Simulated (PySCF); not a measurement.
**One shape, several levels: Si2H5OF (SMILES O[SiH](F)[SiH3])**

Aim: a comparison of 5 runs (HF/STO-3G, B3LYP/6-31G*, B3LYP/def2-SVP, M06-2X/6-311+G**, PBE0/def2-TZVP) of Si2H5OF. 

The calculation is run with PySCF 2.14.0.

### Step 1. The system as given

The species is Si2H5OF (9 atoms), meant as a singlet with charge 0. As SMILES, `O[SiH](F)[SiH3]`. Geometry: relaxed at PBE0-D4/def2-TZVP. This is one conformer, not always the lowest.

Bond lengths: O1–Si2 1.636 Å, Si2–F3 1.603 Å, Si2–Si4 2.339 Å, O1–H5 0.959 Å, Si2–H6 1.488 Å, Si4–H7 1.487 Å, Si4–H8 1.487 Å, Si4–H9 1.486 Å. Some angles: O1–Si2–F3 110.2°, O1–Si2–Si4 106.9°, F3–Si2–Si4 109.3°, O1–Si2–H6 110.6°, F3–Si2–H6 105.0°, Si4–Si2–H6 114.9°, Si2–O1–H5 118.9°, Si2–Si4–H7 109.6°, Si2–Si4–H8 109.5°, Si2–Si4–H9 110.3°.

### Step 2. Energy and forces at HF/STO-3G (run 1)

job.py reads:

```python
import pyscf.grad
from pyscf import gto

mol = gto.M(
    atom='''
O     -0.741718    -1.154245     3.341225
Si    -1.571307    -0.303490     0.486982
F     -3.355398     2.142571     0.603579
Si     2.144839     0.701277    -1.685069
H     -1.985157    -1.900309     4.427628
H     -3.145638    -2.296773    -0.719230
H      1.509324     1.626298    -4.261710
H      3.744870    -1.597197    -1.915993
H      3.567425     2.693994    -0.309537
''',
    verbose=3,
    charge=0,
    unit='bohr',
    basis='sto-3g',
    max_memory=1860,
)

hf = mol.RHF()
hf.conv_tol = 1e-10
hf.kernel()
if not hf.converged:
    hf = hf.newton().run(hf.mo_coeff, hf.mo_occ)

etot = hf.e_tot
print('Final energy', etot)
grad = hf.Gradients().kernel()
dip = hf.dip_moment()
pop, q = hf.mulliken_pop()
```

Started as:

```bash
$ OMP_NUM_THREADS=1 python job.py
```

What it wrote:

```text
converged SCF energy = -746.028599364158
Final energy -746.0285993641584
--------------- RHF gradients ---------------
         x                y                z
0 O    -0.0345070689    -0.0083826678    -0.0069428391
1 Si    -0.0052288206     0.0200462318     0.0435628394
2 F     0.0085487509    -0.0101337465    -0.0050922309
3 Si    -0.0003479271     0.0033712517     0.0013601288
4 H     0.0258813991     0.0087220096    -0.0064535169
5 H    -0.0183748870    -0.0192163048    -0.0117881091
6 H    -0.0090626414     0.0105442192    -0.0301874834
7 H     0.0173847563    -0.0282938233    -0.0017467023
8 H     0.0157064387     0.0233428301     0.0172879135
----------------------------------------------
Dipole moment(X, Y, Z, Debye): -0.38551, -1.00810, -0.31414
 ** Mulliken pop  **
pop of  0 O 1s            1.99759
pop of  0 O 2s            1.81746
pop of  0 O 2px           1.56840
pop of  0 O 2py           1.79362
pop of  0 O 2pz           1.33639
pop of  1 Si 1s           1.99963
pop of  1 Si 2s           1.98751
pop of  1 Si 3s           1.16689
pop of  1 Si 2px          1.96556
pop of  1 Si 2py          1.96490
pop of  1 Si 2pz          1.96518
pop of  1 Si 3px          0.77338
pop of  1 Si 3py          0.65596
pop of  1 Si 3pz          0.65848
pop of  2 F 1s            1.99916
pop of  2 F 2s            1.95655
pop of  2 F 2px           1.78974
pop of  2 F 2py           1.65989
pop of  2 F 2pz           1.94242
pop of  3 Si 1s           1.99963
pop of  3 Si 2s           1.98768
pop of  3 Si 3s           1.25433
pop of  3 Si 2px          1.96583
pop of  3 Si 2py          1.96484
pop of  3 Si 2pz          1.96508
pop of  3 Si 3px          0.82936
pop of  3 Si 3py          0.78261
pop of  3 Si 3pz          0.79335
pop of  4 H 1s            0.82479
pop of  5 H 1s            1.18545
pop of  6 H 1s            1.15187
pop of  7 H 1s            1.15054
pop of  8 H 1s            1.14590
 ** Mulliken atomic charges  **
charge of    0O =     -0.51346
charge of    1Si =      0.86249
charge of    2F =     -0.34775
charge of    3Si =      0.45727
charge of    4H =      0.17521
charge of    5H =     -0.18545
charge of    6H =     -0.15187
charge of    7H =     -0.15054
charge of    8H =     -0.14590
```

It took 1.3 s on 1 thread of Arm Neoverse V2, shared host; peak memory 0.12 GiB.

### Step 3. Energy and gradient at B3LYP/6-31G(d) (spherical functions) (run 2)

run.py reads:

```python
import pyscf.grad
from pyscf import gto, dft

mol = gto.M(
    atom=[
    ('O', (-0.392500, -0.610800, 1.768100)),
    ('Si', (-0.831500, -0.160600, 0.257700)),
    ('F', (-1.775600, 1.133800, 0.319400)),
    ('Si', (1.135000, 0.371100, -0.891700)),
    ('H', (-1.050500, -1.005600, 2.343000)),
    ('H', (-1.664600, -1.215400, -0.380600)),
    ('H', (0.798700, 0.860600, -2.255200)),
    ('H', (1.981700, -0.845200, -1.013900)),
    ('H', (1.887800, 1.425600, -0.163800)),
],
    spin=0,
    basis='6-31g*',
    verbose=4,
    max_memory=1860,
    charge=0,
)

calc0 = dft.RKS(mol, xc='b3lyp')
calc0.conv_tol = 1e-10
calc0.grids.level = 5
calc0.kernel()
if not calc0.converged:
    calc0 = calc0.newton().run(calc0.mo_coeff, calc0.mo_occ)

energy = calc0.e_tot
print('E = %.10f Eh' % energy)
grad = calc0.Gradients().kernel()
dip = calc0.dip_moment()
pop, q = calc0.mulliken_pop()
```

Started as:

```bash
$ OMP_NUM_THREADS=1 python run.py
```

What it wrote:

```text
PySCF version 2.14.0

[... 77 lines left out ...]
converged SCF energy = -757.144113345037
[... 13 lines left out ...]
Dipole moment(X, Y, Z, Debye): -0.49619, -1.42108,  0.44114
[... 45 lines left out ...]
pop of  2 F 3dxz          0.00111
pop of  2 F 3dx2-y2       0.00320
pop of  3 Si 1s           1.99970
pop of  3 Si 2s           1.99612
pop of  3 Si 3s           1.02373
pop of  3 Si 4s           0.32084
pop of  3 Si 2px          1.98755
pop of  3 Si 2py          1.98779
pop of  3 Si 2pz          1.98770
pop of  3 Si 3px          0.68747
pop of  3 Si 3py          0.66171
pop of  3 Si 3pz          0.66987
pop of  3 Si 4px          0.17494
pop of  3 Si 4py          0.15287
pop of  3 Si 4pz          0.15372
pop of  3 Si 3dxy         0.03641
pop of  3 Si 3dyz         0.02275
pop of  3 Si 3dz^2        0.02821
pop of  3 Si 3dxz         0.02076
pop of  3 Si 3dx2-y2      0.01170
pop of  4 H 1s            0.46940
pop of  4 H 2s            0.09615
pop of  5 H 1s            0.51601
pop of  5 H 2s            0.60657
pop of  6 H 1s            0.50697
pop of  6 H 2s            0.54767
pop of  7 H 1s            0.50685
pop of  7 H 2s            0.54860
pop of  8 H 1s            0.50659
pop of  8 H 2s            0.53647
 ** Mulliken atomic charges  **
charge of    0O =     -0.70387
charge of    1Si =      0.85763
charge of    2F =     -0.38865
charge of    3Si =      0.07617
charge of    4H =      0.43446
charge of    5H =     -0.12259
charge of    6H =     -0.05464
charge of    7H =     -0.05545
charge of    8H =     -0.04306
```

It took 24 s on 1 thread of Arm Neoverse V2, shared host; peak memory 0.73 GiB.

### Step 4. Energy and gradient at B3LYP/def2-SVP (run 3)

run.py reads:

```python
import pyscf.grad
from pyscf import gto, dft

mol = gto.Mole()
mol.atom = [
    ('O', (-0.392500, -0.610800, 1.768100)),
    ('Si', (-0.831500, -0.160600, 0.257700)),
    ('F', (-1.775600, 1.133800, 0.319400)),
    ('Si', (1.135000, 0.371100, -0.891700)),
    ('H', (-1.050500, -1.005600, 2.343000)),
    ('H', (-1.664600, -1.215400, -0.380600)),
    ('H', (0.798700, 0.860600, -2.255200)),
    ('H', (1.981700, -0.845200, -1.013900)),
    ('H', (1.887800, 1.425600, -0.163800)),
]
mol.spin = 0
mol.max_memory = 1860
mol.basis = 'def2-svp'
mol.charge = 0
mol.verbose = 4
mol.build()

myscf = dft.RKS(mol)
myscf.xc = 'b3lyp'
myscf.conv_tol = 1e-10
myscf.grids.level = 5
myscf.kernel()
if not myscf.converged:
    myscf = myscf.newton().run(myscf.mo_coeff, myscf.mo_occ)

etot = myscf.e_tot
print(f'total energy: {etot:.8f} hartree')
grad = myscf.Gradients().kernel()
myscf.analyze()
```

Started as:

```bash
$ OMP_NUM_THREADS=1 python run.py
```

What it wrote:

```text
PySCF version 2.14.0

[... 96 lines left out ...]
Two-electron Coulomb Energy =          580.348064764286164
[... 10 lines left out ...]
MO #8   energy= -3.69305899405313  occ= 2
[... 8 lines left out ...]
MO #17  energy= -0.505994009272309 occ= 2
[... 8 lines left out ...]
MO #26  energy= 0.00160689505633504 occ= 0
[... 8 lines left out ...]
MO #35  energy= 0.272447591584505  occ= 0
[... 8 lines left out ...]
MO #44  energy= 0.492022896213128  occ= 0
[... 8 lines left out ...]
MO #53  energy= 0.851577415080935  occ= 0
[... 8 lines left out ...]
MO #62  energy= 1.29932374734117   occ= 0
[... 8 lines left out ...]
MO #71  energy= 1.68946917553371   occ= 0
[... 8 lines left out ...]
MO #80  energy= 2.68783448331572   occ= 0
[... 8 lines left out ...]
MO #89  energy= 3.67176310790985   occ= 0
[... 62 lines left out ...]
pop of  3 Si 3dyz         0.00418
pop of  3 Si 3dz^2        0.00431
pop of  3 Si 3dxz         0.00683
pop of  3 Si 3dx2-y2      0.00444
pop of  4 H 1s            0.65283
pop of  4 H 2s            0.01196
pop of  4 H 2px           0.00135
pop of  4 H 2py           0.00141
pop of  4 H 2pz           0.00138
pop of  5 H 1s            1.13790
pop of  5 H 2s            0.00509
pop of  5 H 2px           0.00166
pop of  5 H 2py           0.00214
pop of  5 H 2pz           0.00080
pop of  6 H 1s            1.07493
pop of  6 H 2s            0.00374
pop of  6 H 2px           0.00015
pop of  6 H 2py           0.00039
pop of  6 H 2pz           0.00288
pop of  7 H 1s            1.07385
pop of  7 H 2s            0.00382
pop of  7 H 2px           0.00117
pop of  7 H 2py           0.00221
pop of  7 H 2pz           0.00004
pop of  8 H 1s            1.06681
pop of  8 H 2s            0.00411
pop of  8 H 2px           0.00090
pop of  8 H 2py           0.00170
pop of  8 H 2pz           0.00080
 ** Mulliken atomic charges  **
charge of    0O =     -0.69630
charge of    1Si =      1.01393
charge of    2F =     -0.47770
charge of    3Si =      0.21407
charge of    4H =      0.33108
charge of    5H =     -0.14759
charge of    6H =     -0.08209
charge of    7H =     -0.08109
charge of    8H =     -0.07431
Dipole moment(X, Y, Z, Debye): -0.39849, -1.39412,  0.51731
```

It took 26 s on 1 thread of Arm Neoverse V2, shared host; peak memory 0.87 GiB.

Run 4 isn't shown in full; the table further down has it.

### Step 5. Energy and forces at PBE0/def2-TZVP (run 5)

calc.py reads:

```python
from pyscf import gto, dft

molecule = gto.Mole()
molecule.atom = '''
O     -0.741718    -1.154245     3.341225
Si    -1.571307    -0.303490     0.486982
F     -3.355398     2.142571     0.603579
Si     2.144839     0.701277    -1.685069
H     -1.985157    -1.900309     4.427628
H     -3.145638    -2.296773    -0.719230
H      1.509324     1.626298    -4.261710
H      3.744870    -1.597197    -1.915993
H      3.567425     2.693994    -0.309537
'''
molecule.basis = 'def2-tzvp'
molecule.verbose = 3
molecule.spin = 0
molecule.max_memory = 1860
molecule.unit = 'bohr'
molecule.build()

ks = dft.RKS(molecule)
ks.xc = 'pbe0'
ks.conv_tol = 1e-10
ks.grids.level = 5
ks.kernel()
if not ks.converged:
    ks = ks.newton().run(ks.mo_coeff, ks.mo_occ)

energy = ks.e_tot
print('E(%s) = %.9f' % ('PBE0', energy))
grad = ks.nuc_grad_method().kernel()
dip = ks.dip_moment()
pop, q = ks.mulliken_pop()
```

Started as:

```bash
$ OMP_NUM_THREADS=1 python calc.py
```

What it wrote:

```text
converged SCF energy = -756.839221250284
[... 9 lines left out ...]
Dipole moment(X, Y, Z, Debye): -0.30599, -1.39177,  0.37726
[... 137 lines left out ...]
pop of  4 H 1s            0.25315
pop of  4 H 2s            0.33067
pop of  4 H 3s            0.03712
pop of  4 H 2px           0.01627
pop of  4 H 2py           0.01714
pop of  4 H 2pz           0.01825
pop of  5 H 1s            0.24623
pop of  5 H 2s            0.53359
pop of  5 H 3s            0.27170
pop of  5 H 2px           0.00264
pop of  5 H 2py           0.00368
pop of  5 H 2pz           0.00173
pop of  6 H 1s            0.23976
pop of  6 H 2s            0.53757
pop of  6 H 3s            0.22114
pop of  6 H 2px           0.00141
pop of  6 H 2py           0.00157
pop of  6 H 2pz           0.00594
pop of  7 H 1s            0.23962
pop of  7 H 2s            0.53837
pop of  7 H 3s            0.22175
pop of  7 H 2px           0.00311
pop of  7 H 2py           0.00481
pop of  7 H 2pz           0.00103
pop of  8 H 1s            0.23917
pop of  8 H 2s            0.53886
pop of  8 H 3s            0.21394
pop of  8 H 2px           0.00268
pop of  8 H 2py           0.00392
pop of  8 H 2pz           0.00240
 ** Mulliken atomic charges  **
charge of    0O =     -0.51088
charge of    1Si =      0.59035
charge of    2F =     -0.31105
charge of    3Si =     -0.01919
charge of    4H =      0.32740
charge of    5H =     -0.05957
charge of    6H =     -0.00740
charge of    7H =     -0.00868
charge of    8H =     -0.00097
```

Run time: 80 s. Hardware: 1 thread of Arm Neoverse V2, shared host; peak memory 2.1 GiB.

### Step 6. The series

```csv
run,level,integration grid,energy (Eh),dipole moment (D),HOMO energy (eV),LUMO energy (eV),wall time
1,HF/STO-3G,–,-746.028599,1.12,-8.44,10.59,1.3 s
2,B3LYP/6-31G* (spherical functions),5,-757.144113,1.57,-7.93,0.12,24 s
3,B3LYP/def2-SVP,5,-756.867928,1.54,-8.00,0.04,26 s
4,M06-2X/6-311+G**,5,-757.114409,1.63,-9.50,-0.10,96 s
5,PBE0/def2-TZVP,5,-756.839221,1.47,-8.30,-0.24,80 s
```

### Step 7. Outcome

| quantity | value |
| --- | --- |
| run 5: total energy | -756.83922 Eh |
| run 5: dipole moment | 1.47 D |
| run 5: HOMO energy | -8.30 eV |
| run 5: LUMO energy | -0.24 eV |
| run 5: HOMO–LUMO gap | 8.05 eV |
| run 5: largest force on an atom | 0.013 eV/Å |

**Reading.** The dipole moment (its size) runs from 1.12 D (HF/STO-3G) to 1.63 D (M06-2X/6-311+G**). The two ends differ in method and basis. The HOMO–LUMO gap runs from 8.04 eV (B3LYP/def2-SVP) to 19.03 eV (HF/STO-3G). Totals of different functionals can't be ranked against each other. In run 1 the basis is minimal, so the values are rough. All runs together took 3.8 min, the longest 96 s.
